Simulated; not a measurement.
A first try at a ladder of methods at one geometry of CH₆BFSi, SMILES CB(F)[SiH3], using the program, Python API.

The script, `run_methods.py`:
```python
from pathlib import Path
import warnings

import dft as az
import numpy as np

SETTINGS = {
    'basis': 'cc-pVDZ',
}

warnings.simplefilter('ignore', az.DeckWarning)

system = (
    az.Crystal.molecule()
    .atom('C', (-0.1888, 1.0089, -1.0734))
    .atom('B', (0.4332, -0.2574, -0.493))
    .atom('F', (1.3706, -0.9889, -1.2878))
    .atom('Si', (0.0399, -0.861, 1.283))
    .atom('H', (-0.0016, 1.9131, -0.4504))
    .atom('H', (0.1538, 1.263, -2.1066))
    .atom('H', (-1.3102, 0.9172, -1.1308))
    .atom('H', (-0.5602, -2.2095, 1.1929))
    .atom('H', (-1.0253, 0.0554, 1.9152))
    .atom('H', (1.1718, -0.892, 2.154))
)

calculation = system.calculation().basis(gaussian=SETTINGS['basis'])

print('functional    E (Ha)        dipole (D)   HOMO (eV)  LUMO (eV)')
for name in ['blyp', 'cam_b3lyp', 'hse06', 'pbe0', 'hf']:
    rep = calculation.functional(name).forces().orbitals().run(threads=1, runs_dir='runs').report
    lines = Path(rep['orbitals_path']).read_text().splitlines()
    field_of = lambda key: [line.split('=')[1].strip() for line in lines if line.startswith(key)]
    orbitals = [(27.211386 * float(e), s, float(n)) for e, s, n in zip(field_of('Ene='), field_of('Spin='), field_of('Occup='))]
    homo = max(e for e, _, n in orbitals if n > 0.5)
    lumo = min(e for e, _, n in orbitals if n < 0.5)
    dipole = 4.803205 * np.linalg.norm(rep['charge_distribution']['dipole_moment_e_ang'])
    print(f'{name:10s} {rep["free_energy"] / 27.211386246:14.6f} {dipole:9.3f} {homo:11.3f} {lumo:10.3f}')
```

Output of `python run_methods.py`:
```text
functional    E (Ha)        dipole (D)   HOMO (eV)  LUMO (eV)
Traceback (most recent call last):
  File "run_methods.py", line 38, in <module>
    print(f'{name:10s} {rep["free_energy"] / 27.211386246:14.6f} {dipole:9.3f} {homo:11.3f} {lumo:10.3f}')
                        ~~~^^^^^^^^^^^^^^^
KeyError: 'free_energy'
```

What is wrong, and how is it mended?

The fault: the report has no such key (the free energy stands under free_energy_ev). Mended:

```diff
--- before
+++ after
@@ -37,3 +37,3 @@
     dipole = 4.803205 * np.linalg.norm(rep['charge_distribution']['dipole_moment_e_ang'])
-    print(f'{name:10s} {rep["free_energy"] / 27.211386246:14.6f} {dipole:9.3f} {homo:11.3f} {lumo:10.3f}')
+    print(f'{name:10s} {rep["free_energy_ev"] / 27.211386246:14.6f} {dipole:9.3f} {homo:11.3f} {lumo:10.3f}')
```

With that change:

```console
$ python run_methods.py
functional    E (Ha)        dipole (D)   HOMO (eV)  LUMO (eV)
blyp          -455.865640     1.365      -6.685     -2.144
cam_b3lyp     -455.865631     1.480      -9.605     -0.188
hse06         -455.610921     1.516      -7.813     -1.797
pbe0          -455.626185     1.517      -8.216     -1.411
hf            -454.452699     1.659     -11.595      2.251
```

Reading the output:
- Total energies depend on the basis set; only differences at equal settings carry meaning.
- The geometry is a force-field or estimated start, not a minimum of this method, and the basis set is short of its limit. A lower total doesn't mark the better method: functionals have no common bound, and MP2 and coupled cluster aren't variational.
- Levels such as HOMO and LUMO are orbital energies: with these approximate functionals they aren't the ionisation energy and electron affinity, and their gap isn't the fundamental gap.
- For Al to Cl the sets with a tight d function, cc-pV(X+d)Z, are usual.
- hse06 follows the composition of plane-wave codes, whose totals differ by tens of mHa, up to about 0.1 Ha, from the form usual in Gaussian-basis programs (wpbeh).
- Timing: 12 s on 1 thread of Arm Neoverse V2, with other jobs on the host, peak memory 0.25 GiB.
